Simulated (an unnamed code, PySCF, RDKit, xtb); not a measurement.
**Solving CH2FSn−, step by step**

Only the formula CH2FSn− is given (charge -1). Aim: find the structure of lowest free energy at 298.15 K, then its properties.

The funnel: GFN2-xTB relaxations, single points with a density functional, relaxations at r2SCAN-D4/def2-SVPD, harmonic vibrations, and a last energy at a higher level. All values are calculated.

6 further runs of the same task are left out: 6 set aside as unsound or not needed.

## 1. Drawing up candidates

All bonding patterns within simple valence rules are listed by program: one Lewis structure each, at most two rings and one unusual centre or charged pair. O–O, O–halogen and N–halogen bonds and N–N–N chains are not drawn. That gives 4 candidates.

```tsv
label	SMILES	spin
c628	F[C-]=[SnH2]	singlet
c679	[CH-]=[SnH][F]	singlet
c690	F[CH]=[SnH-]	singlet
c921	[CH2]=[Sn-][F]	singlet
```

Candidates are built by distance geometry, with a force field where one applies, in up to four conformers (letters a to d). 10 starts with atoms placed at random are added, to find patterns that the rules miss.

## 2. Cheap relaxation of all starts

All 14 starts are relaxed the same way. One of them, c383 (atoms placed at random), in full:

The input, start.xyz:

```xyz
5
c383
C      0.805980     0.244560     1.135290
F     -0.579010    -0.259440    -0.359870
Sn    -0.493090    -1.860310     0.130790
H     -0.140670     0.718460     0.655480
H      0.806730    -0.120000    -0.064560
```

The run is started by

```
xtb start.xyz --gfn 2 --opt --chrg -1
```

Log, shortened:

```text
* xtb version 6.7.1
[...]
          :  # basis functions                  20          :
[...]
          :  # electrons                        18          :
[...]
          :  Hamiltonian                  GFN2-xTB          :
[...]
          :  net charge                         -1          :
          :  unpaired electrons                  0          :
[...]
   *** convergence criteria satisfied after 24 iterations ***
[...]
   *** GEOMETRY OPTIMIZATION CONVERGED AFTER 28 ITERATIONS ***
[...]
   *** convergence criteria satisfied after 3 iterations ***
[...]
         ::                     SUMMARY                     ::
         :::::::::::::::::::::::::::::::::::::::::::::::::::::
         :: total energy             -10.185338631751 Eh    ::
         :: gradient norm              0.000655851988 Eh/a0 ::
         :: HOMO-LUMO gap              2.561019043298 eV    ::
         ::.................................................::
         :: SCC energy               -10.228986548509 Eh    ::
         :: -> isotropic ES            0.171253613619 Eh    ::
         :: -> anisotropic ES          0.008389536738 Eh    ::
         :: -> anisotropic XC          0.001279106467 Eh    ::
         :: -> dispersion             -0.002769534771 Eh    ::
         :: repulsion energy           0.043647916758 Eh    ::
         :: add. restraining           0.000000000000 Eh    ::
         :: total charge              -1.000000000000 e     ::
         :::::::::::::::::::::::::::::::::::::::::::::::::::::
[...]
         9        2.0000           -0.0965808              -2.6281 (HOMO)
        10                         -0.0024651              -0.0671 (LUMO)
[...]
     #   Z          covCN         q      C6AA      α(0)
     1   6 C        2.740    -0.262    35.124     9.704
     2   9 F        0.637    -0.570    15.893     4.704
     3  50 Sn       1.529     0.021   481.042    47.282
     4   1 H        0.925    -0.083     4.996     3.495
     5   1 H        0.924    -0.106     5.784     3.761
[...]
     #   Z sym  total        # sym  WBO       # sym  WBO       # sym  WBO
 ---------------------------------------------------------------------------
     1   6 C    3.850 --     3 Sn   1.873     4 H    0.980     5 H    0.977
     2   9 F    0.768 --     3 Sn   0.742
     3  50 Sn   2.634 --     1 C    1.873     2 F    0.742
     4   1 H    0.993 --     1 C    0.980
     5   1 H    0.989 --     1 C    0.977
 ---------------------------------------------------------------------------
[...]
molecular dipole:
                 x           y           z       tot (Debye)
 q only:        1.580       0.631       0.210
   full:        1.852       0.518       0.299       4.947
molecular quadrupole (traceless):
[...]
          | TOTAL ENERGY              -10.185338631751 Eh   |
          | GRADIENT NORM               0.000655851988 Eh/α |
          | HOMO-LUMO GAP               2.561019043298 eV   |
           -------------------------------------------------
[...]
```

## 3. What the search left

14 of the 14 relaxations converged; 9 ended on a minimum already found. 5 distinct structures remain:

```tsv
label	start	SMILES after	spin	energy (kcal/mol)
c576	random and drawn	[CH2]=[Sn-][F]	singlet	0.0
c703	random	F[CH]=[SnH-]	singlet	26.7
c712	random and drawn	F[CH]=[SnH-]	singlet	27.7
c679a	drawn and random	[CH-]=[SnH][F]	singlet	48.3
c628a	drawn	F[C-]=[SnH2]	singlet	73.3
```

## 4. Screening with a density functional

A choice of the minima (the low ones first, few conformers of a pattern, up to a cap) and the lowest that fell apart get a single point at r2SCAN-D4/def2-SVPD on the tight-binding geometry, and one at HF/STO-3G for comparison. The lowest singlets are also tried as triplets at the same geometry (label ending in t). The first, c576:

The input, input.yaml:

```yaml
crystal:
  periodic: [false, false, false]
  atoms:
    - {symbol: C, position_ang: [0.865143, -1.000516, 0.013185]}
    - {symbol: F, position_ang: [-2.207221, -0.737298, 1.257665]}
    - {symbol: Sn, position_ang: [-0.836352, 0.076128, -0.313120]}
    - {symbol: H, position_ang: [1.079574, -1.774564, 0.748901]}
    - {symbol: H, position_ang: [1.760016, -0.847309, -0.601230]}
basis:
  gaussian:
    orbitals: def2-SVPD
hamiltonian:
  xc: {name: r2SCAN}
  dispersion: d4
total_charge: -1
scf:
  lower_state_search: "off"
output: {orbitals: {seedname: orbitals}}
```

The run is started by

```
dft run input.yaml --threads 1 --pin off --max-ram 2610MiB --events-out events.jsonl --progress --plain --runs-dir runs
```

Log, shortened:

```text
Warning: RAYON_NUM_THREADS=1 ignored (pool sized by the plan → 1); use --threads N
Functional definition: r2SCAN
  name "r2SCAN"
[...]
835 factors; their error is unknown
[...]
mean field -9616.42097855 eV, -353.3969527174 hartree, gradient 2.3e-6 eV, S^2 0.000000; 0 other end points of the search recorded, 0 dependent functions left out
reference -9616.42099124 eV, -353.3969531837 hartree; 20, 20 occupied and 71, 71 virtual orbitals, 835 factors
Total energy: -9616.44303513 eV, -353.3977632818 hartree
Checks for a lower state left out: stability, starts, cluster_reference, orbital_swaps, neighbouring_geometries, increment
```

Run time: 1.2 s. Hardware: 1 thread of Intel Xeon 6975P-C (Granite Rapids), shared host.

Relative energies in kcal/mol, each column from its lowest structure that stays in one piece:

```tsv
label	SMILES	spin	GFN2-xTB	HF/STO-3G	r2SCAN-D4/def2-SVPD
c576	[CH2]=[Sn-][F]	singlet	0.0	6.8	0.0
c576t	[CH2]=[Sn-][F]	triplet	–	–	40.3
c703	F[CH]=[SnH-]	singlet	26.7	1.3	43.1
c712	F[CH]=[SnH-]	singlet	27.7	0.0	43.5
c703t	F[CH]=[SnH-]	triplet	–	–	76.0
c679a	[CH-]=[SnH][F]	singlet	48.3	112.8	76.8
```

## 5. Third filter: density-functional geometries

3 candidates are relaxed at r2SCAN-D4/def2-SVPD (chosen among the lowest in one piece, with other spins of them). The first, c576:

input.yaml: that of step 4 with these lines changed.

```diff
@@ -9,10 +9,6 @@
 basis:
-  gaussian:
-    orbitals: def2-SVPD
-hamiltonian:
-  xc: {name: r2SCAN}
-  dispersion: d4
+  gaussian: {orbitals: def2-SVPD}
 total_charge: -1
-scf:
-  lower_state_search: "off"
-output: {orbitals: {seedname: orbitals}}
+hamiltonian: {xc: {name: r2SCAN}, dispersion: d4}
+scf: {lower_state_search: off}
+relax: {f_tol: 0.003}
```

The run is started by

```
dft run input.yaml --threads 1 --pin off --max-ram 2610MiB --events-out events.jsonl --progress --plain --runs-dir runs
```

Log, shortened:

```text
Warning: RAYON_NUM_THREADS=1 ignored (pool sized by the plan → 1); use --threads N
[...]
[... 2 set-up lines as earlier in the session ...]
[...]
835 factors; their error is unknown
[...]
mean field -9616.42097842 eV, -353.3969527128 hartree, gradient 7.1e-6 eV, S^2 0.000000; 0 other end points of the search recorded, 0 dependent functions left out
[...]
reference -9616.42099111 eV, -353.3969531791 hartree; 20, 20 occupied and 71, 71 virtual orbitals, 835 factors
relax step   1: F+E_penalty+E_count = -9616.44302232 eV  Δ(F+E_penalty+E_count) = +0.000e0 eV  max|allowed force component| = 9.151e-1 eV/Å  Δτ_max = 0.0000 Å  (17 SCF iters, accepted)
[...]
relax step   3: F+E_penalty+E_count = -9616.59756028 eV  Δ(F+E_penalty+E_count) = -4.860e-3 eV  max|allowed force component| = 9.157e-2 eV/Å  Δτ_max = 0.0265 Å  (20 SCF iters, accepted)
[...]
relax step   9: F+E_penalty+E_count = -9616.59881651 eV  Δ(F+E_penalty+E_count) = +5.663e-5 eV  max|allowed force component| = 1.952e-2 eV/Å  Δτ_max = 0.0059 Å  (23 SCF iters, rejected (line search))
[...]
relax step  10: F+E_penalty+E_count = -9616.59890157 eV  Δ(F+E_penalty+E_count) = -2.843e-5 eV  max|allowed force component| = 1.481e-3 eV/Å  Δτ_max = 0.0028 Å  (14 SCF iters, accepted)
Total energy: -9616.59891446 eV, -353.4034917416 hartree
Atom 0 at     0.841466    -0.994385     0.017327 Å, force    -0.001481     0.000833    -0.000179 eV/Å
Atom 1 at    -2.025651    -0.764365     1.196935 Å, force    -0.000197    -0.000324     0.000516 eV/Å
Atom 2 at    -0.864746     0.075878    -0.298054 Å, force     0.001204    -0.000329    -0.000314 eV/Å
Atom 3 at     0.971930    -1.765390     0.792695 Å, force     0.000071     0.000098    -0.000206 eV/Å
Atom 4 at     1.738160    -0.835298    -0.603501 Å, force     0.000403    -0.000278     0.000182 eV/Å
Dipole moment:    -0.007465     0.335418    -0.361872 e Å
Checks for a lower state left out: stability, starts, cluster_reference, orbital_swaps, neighbouring_geometries, increment
```

Run time: 18 s. Hardware: 1 thread of Intel Xeon 6975P-C (Granite Rapids), shared host.

Energy change by step (eV): 0.0000, -0.1497, -0.1545, -0.1553, -0.1557, -0.1558, -0.1555, -0.1559, -0.1558, -0.1559.

After the run. Bond lengths: C1–Sn3 2.039 Å, F2–Sn3 2.071 Å, C1–H4 1.101 Å, C1–H5 1.102 Å. Angles: C1–Sn3–F2 98.3°, Sn3–C1–H4 125.1°, Sn3–C1–H5 121.2°, H4–C1–H5 113.7°.

## 6. After refinement

```tsv
label	spin	r2SCAN-D4/def2-SVPD (kcal/mol)	r2SCAN-D4/def2-SVPD, relaxed (kcal/mol)	time
c576	singlet	0.0	0.0	18 s
c576t	triplet	40.3	24.9	93 s
c703	singlet	43.1	45.6	12 s
```

c576: Bond lengths: C1–Sn3 2.039 Å, F2–Sn3 2.071 Å, C1–H4 1.101 Å, C1–H5 1.102 Å. Angles: C1–Sn3–F2 98.3°, Sn3–C1–H4 125.1°, Sn3–C1–H5 121.2°, H4–C1–H5 113.7°.

c576t: Bond lengths: C1–Sn3 2.235 Å, F2–Sn3 2.084 Å, C1–H4 1.104 Å, C1–H5 1.104 Å. Angles: C1–Sn3–F2 93.5°, Sn3–C1–H4 124.3°, Sn3–C1–H5 124.3°, H4–C1–H5 111.4°.

c703: Bond lengths: C1–F2 1.406 Å, C1–Sn3 2.066 Å, C1–H4 1.104 Å, Sn3–H5 1.807 Å. Angles: F2–C1–Sn3 123.9°, F2–C1–H4 107.0°, Sn3–C1–H4 129.1°, C1–Sn3–H5 88.3°.

## 7. Vibrations and thermal terms

The lowest few in one piece go on as finalists. Harmonic vibrations at r2SCAN-D4/def2-SVPD test each finalist and give the zero-point energy and the thermal terms. The first, c576:

The input, input.yaml:

```yaml
crystal:
  periodic: [false, false, false]
  atoms:
    - {symbol: C, position_ang: [0.841466, -0.994385, 0.017327]}
    - {symbol: F, position_ang: [-2.025651, -0.764365, 1.196935]}
    - {symbol: Sn, position_ang: [-0.864746, 0.075878, -0.298054]}
    - {symbol: H, position_ang: [0.971930, -1.765390, 0.792695]}
    - {symbol: H, position_ang: [1.738160, -0.835298, -0.603501]}
basis:
  gaussian: {orbitals: def2-SVPD}
total_charge: -1
hamiltonian: {xc: r2scan, dispersion: d4}
scf: {lower_state_search: off}
phonons: {}
```

The run is started by

```
dft run input.yaml --threads 1 --pin off --max-ram 2610MiB --events-out events.jsonl --progress --plain --runs-dir runs
```

Log, shortened:

```text
Warning: RAYON_NUM_THREADS=1 ignored (pool sized by the plan → 1); use --threads N
[... 2 set-up lines as earlier in the session ...]
[...]
835 factors; their error is unknown
[...]
mean field -9616.57653678 eV, -353.4026693770 hartree, gradient 8.2e-6 eV, S^2 0.000000; 0 other end points of the search recorded, 0 dependent functions left out
[...]
reference -9616.57654971 eV, -353.4026698520 hartree; 20, 20 occupied and 71, 71 virtual orbitals, 835 factors
[...]
835 factors; their error is unknown
mean field -9616.57641955 eV, -353.4026650688 hartree, gradient 2.9e-6 eV, S^2 0.000000; 0 other end points of the search recorded, 0 dependent functions left out
[...]
reference -9616.57643247 eV, -353.4026655437 hartree; 20, 20 occupied and 71, 71 virtual orbitals, 835 factors
[...]
835 factors; their error is unknown
[...]
mean field -9616.57649784 eV, -353.4026679460 hartree, gradient 2.7e-6 eV, S^2 0.000000; 0 other end points of the search recorded, 0 dependent functions left out
[...]
reference -9616.57651077 eV, -353.4026684210 hartree; 20, 20 occupied and 71, 71 virtual orbitals, 835 factors
Total energy: -9616.59891207 eV, -353.4034916539 hartree
Atom 0 at     0.841466    -0.994385     0.017327 Å, force    -0.000962     0.001040    -0.000663 eV/Å
Atom 1 at    -2.025651    -0.764365     1.196935 Å, force    -0.000988    -0.000444     0.001042 eV/Å
Atom 2 at    -0.864746     0.075878    -0.298054 Å, force     0.001609    -0.000316    -0.000530 eV/Å
Atom 3 at     0.971930    -1.765390     0.792695 Å, force     0.000010     0.000031    -0.000103 eV/Å
Atom 4 at     1.738160    -0.835298    -0.603501 Å, force     0.000330    -0.000310     0.000254 eV/Å
Dipole moment:    -0.007460     0.335423    -0.361879 e Å
Vibrations: 170.51 452.37 489.91 558.89 563.52 636.70 1303.34 3035.50 3143.09 cm⁻¹, zero-point energy 0.641856 eV
Checks for a lower state left out: stability, starts, cluster_reference, orbital_swaps, neighbouring_geometries, increment
```

Wall time 38 s (1 thread of Intel Xeon 6975P-C (Granite Rapids), shared host).

## 8. Zero-point energy and free-energy terms

At 298.15 K and 1 atm, ideal gas, rigid rotor and harmonic oscillator:

```tsv
label	SMILES	spin	point group	lowest mode (cm⁻¹)	zero-point (kcal/mol)	G − E (kcal/mol)
c576	[CH2]=[Sn-][F]	singlet	Cs	171	14.8	-3.0
c576t	[CH2][Sn][F] ‡	triplet	Cs	143	13.9	-4.9
c703	F[CH]=[SnH-]	singlet	Cs	227	13.2	-4.4
```

‡ marks the bonded skeleton alone, with all bonds drawn single: no Lewis structure was assigned that passes a check against the bond lengths.

## 9. The final energy

Each finalist gets a single point at CCSD(T)/def2-SVPD + MP2/def2-TZVPPD - MP2/def2-SVPD.

c576, CCSD(T)/def2-SVPD:

input.yaml: that of step 7 with these lines changed.

```diff
@@ -9,6 +9,7 @@
 basis:
-  gaussian: {orbitals: def2-SVPD}
+  gaussian:
+    orbitals: def2-SVPD
 total_charge: -1
-hamiltonian: {xc: r2scan, dispersion: d4}
-scf: {lower_state_search: off}
-phonons: {}
+correlation:
+  method: ccsd_t
+  frozen_orbitals: {Sn: 4, H: 0, C: 1, F: 1}
```

The run is started by

```
dft run input.yaml --threads 1 --pin off --max-ram 2610MiB --events-out events.jsonl --progress --plain --runs-dir runs
```

Log, shortened:

```text
Warning: RAYON_NUM_THREADS=1 ignored (pool sized by the plan → 1); use --threads N
Functional definition: HF
  name "HF"
[...]
1008 factors; integrals over basis functions are off by at most 1.2e-3 eV
[...]
mean field -9570.78280587 eV, -351.7197808062 hartree, gradient 2.0e-6 eV, S^2 0.000000; 0 other end points of the search recorded, 0 dependent functions left out; unrestricted orbitals would lower it
6 core orbitals not correlated: weight in the atoms' cores, before any rotation towards them, 1.000 or more for the frozen orbitals, at most 0.000 for the correlated occupied ones
reference -9570.78280587 eV, -351.7197808062 hartree; 14, 14 occupied and 71, 71 virtual orbitals, 1008 factors
second order -12.96251491 eV of doubles, -0.00000000 eV of singles
cycle   1  -12.92584744 eV  change    3.7e-2 eV  update   1.2e-1
[...]
cycle  11  -13.45889123 eV  change    3.3e-5 eV  update   1.7e-5
perturbative correction -0.52804485 eV, -0.0194052904 hartree
Total energy: -9584.76974196 eV, -352.2337912268 hartree
```

Run time: 7.5 s. Hardware: 1 thread of Intel Xeon 6975P-C (Granite Rapids), shared host.

## 10. c576 at MP2/def2-TZVPPD

The input, input.yaml:

```yaml
crystal:
  periodic: [false, false, false]
  atoms:
    - symbol: C
      position_ang: [0.841466, -0.994385, 0.017327]
    - symbol: F
      position_ang: [-2.025651, -0.764365, 1.196935]
    - symbol: Sn
      position_ang: [-0.864746, 0.075878, -0.298054]
    - symbol: H
      position_ang: [0.971930, -1.765390, 0.792695]
    - symbol: H
      position_ang: [1.738160, -0.835298, -0.603501]
basis:
  gaussian:
    orbitals: def2-TZVPPD.json
total_charge: -1
correlation:
  method: mp2
  frozen_orbitals: {Sn: 4, H: 0, C: 1, F: 1}
```

The basis set def2-TZVPPD is read from a file made from the Basis Set Exchange's data (not shown).

The run is started by

```
dft run input.yaml --threads 1 --pin off --max-ram 2610MiB --events-out events.jsonl --progress --plain --runs-dir runs
```

Log:

```text
Warning: RAYON_NUM_THREADS=1 ignored (pool sized by the plan → 1); use --threads N
[... 2 set-up lines as earlier in the session ...]
  exchange = exact_x
  correlation = 0
1172 factors; integrals over basis functions are off by at most 6.0e-4 eV
mean field evaluation 1: about -9573.4914 eV, gradient 2.4e1 eV
mean field evaluation 2: about -9573.5503 eV, gradient 2.4e1 eV
mean field evaluation 4: about -9575.3768 eV, gradient 3.1e0 eV
mean field evaluation 8: about -9575.4402 eV, gradient 3.6e-1 eV
mean field evaluation 16: about -9575.4418 eV, gradient 1.6e-6 eV
mean field -9575.44182455 eV, -351.8909965847 hartree, gradient 1.6e-6 eV, S^2 0.000000; 0 other end points of the search recorded, 0 dependent functions left out; unrestricted orbitals would lower it
6 core orbitals not correlated: weight in the atoms' cores, before any rotation towards them, 1.000 or more for the frozen orbitals, at most 0.000 for the correlated occupied ones
reference -9575.44182455 eV, -351.8909965847 hartree; 14, 14 occupied and 147, 147 virtual orbitals, 1172 factors
second order -20.89019427 eV of doubles, -0.00000000 eV of singles
Total energy: -9596.33201883 eV, -352.6586970644 hartree
```

Run time: 3.9 s. Hardware: 1 thread of Intel Xeon 6975P-C (Granite Rapids), shared host.

## 11. c576t at CCSD(T)/def2-SVPD

The input, input.yaml:

```yaml
crystal:
  periodic: [false, false, false]
  atoms:
    - {symbol: C, position_ang: [0.832003, -1.119985, -0.026568]}
    - {symbol: F, position_ang: [-1.769777, -0.146409, 1.453981]}
    - {symbol: Sn, position_ang: [-1.200249, -0.344126, -0.541403]}
    - {symbol: H, position_ang: [1.076139, -2.189457, 0.101735]}
    - {symbol: H, position_ang: [1.723043, -0.483582, 0.117656]}
basis:
  gaussian:
    orbitals: def2-SVPD
total_charge: -1
magnetization:
  spin_polarized: true
  initial_magnetization: 2
correlation:
  method: ccsd_t
  frozen_orbitals: {Sn: 4, H: 0, C: 1, F: 1}
scf:
  omitted_lower_state_checks: [cluster_reference]
```

The run is started by

```
dft run input.yaml --threads 1 --pin off --max-ram 2610MiB --events-out events.jsonl --progress --plain --runs-dir runs
```

Log, shortened:

```text
Warning: RAYON_NUM_THREADS=1 ignored (pool sized by the plan → 1); use --threads N
[... 2 set-up lines as earlier in the session ...]
[...]
1011 factors; integrals over basis functions are off by at most 1.1e-3 eV
[...]
mean field -9570.66875612 eV, -351.7155895551 hartree, gradient 2.3e-6 eV, S^2 2.045282; 0 other end points of the search recorded, 0 dependent functions left out
6 core orbitals not correlated: weight in the atoms' cores, before any rotation towards them, 1.000 or more for the frozen orbitals, at most 0.000 for the correlated occupied ones
reference -9570.66875612 eV, -351.7155895551 hartree; 15, 13 occupied and 70, 72 virtual orbitals, 1011 factors
second order -11.60720816 eV of doubles, -0.00000000 eV of singles
cycle   1  -11.89488953 eV  change   -2.9e-1 eV  update   1.1e-1
[...]
cycle  14  -12.39172453 eV  change   -9.9e-6 eV  update   1.8e-5
perturbative correction -0.38253964 eV, -0.0140580723 hartree
Total energy: -9583.44302028 eV, -352.1850351044 hartree
Checks for a lower state left out: cluster_reference
```

Run time: 31 s. Hardware: 1 thread of Intel Xeon 6975P-C (Granite Rapids), shared host; peak memory 0.76 GiB.

For c576, c703 the log finds that unrestricted Hartree-Fock orbitals lie lower, a sign to watch the closed-shell reference there.

## 12. The ranking

Energies in kcal/mol from c576; G adds the thermal terms to the CCSD(T)/def2-SVPD + MP2/def2-TZVPPD - MP2/def2-SVPD energy. The columns left of the relaxed level are at the tight-binding geometries.

```tsv
label	SMILES	spin	r2SCAN-D4/def2-SVPD	r2SCAN-D4/def2-SVPD, relaxed	HF/def2-SVPD	MP2/def2-SVPD	CCSD(T)/def2-SVPD + MP2/def2-TZVPPD - MP2/def2-SVPD	G	share at equilibrium	T1
c576	[CH2]=[Sn-][F]	singlet	0.0	0.0	0.0	0.0	0.0	0.0	100.0 %	0.016
c576t	[CH2][Sn][F] ‡	triplet	40.3	24.9	2.6	33.9	33.4	31.5	< 0.1 %	0.017
c703	F[CH]=[SnH-]	singlet	43.1	45.6	50.7	53.4	46.1	44.7	< 0.1 %	0.017
```

‡ marks the bonded skeleton alone, with all bonds drawn single: no Lewis structure was assigned that passes a check against the bond lengths.

Lowest found: c576, `[CH2]=[Sn-][F]`, a singlet of point group Cs. Bond lengths: C1–Sn3 2.039 Å, F2–Sn3 2.071 Å, C1–H4 1.101 Å, C1–H5 1.102 Å. Angles: C1–Sn3–F2 98.3°, Sn3–C1–H4 125.1°, Sn3–C1–H5 121.2°, H4–C1–H5 113.7°.

```xyz
5

C     0.8415   -0.9944    0.0173
F    -2.0257   -0.7644    1.1969
Sn   -0.8647    0.0759   -0.2981
H     0.9719   -1.7654    0.7927
H     1.7382   -0.8353   -0.6035
```

[end of part 1 of 2]
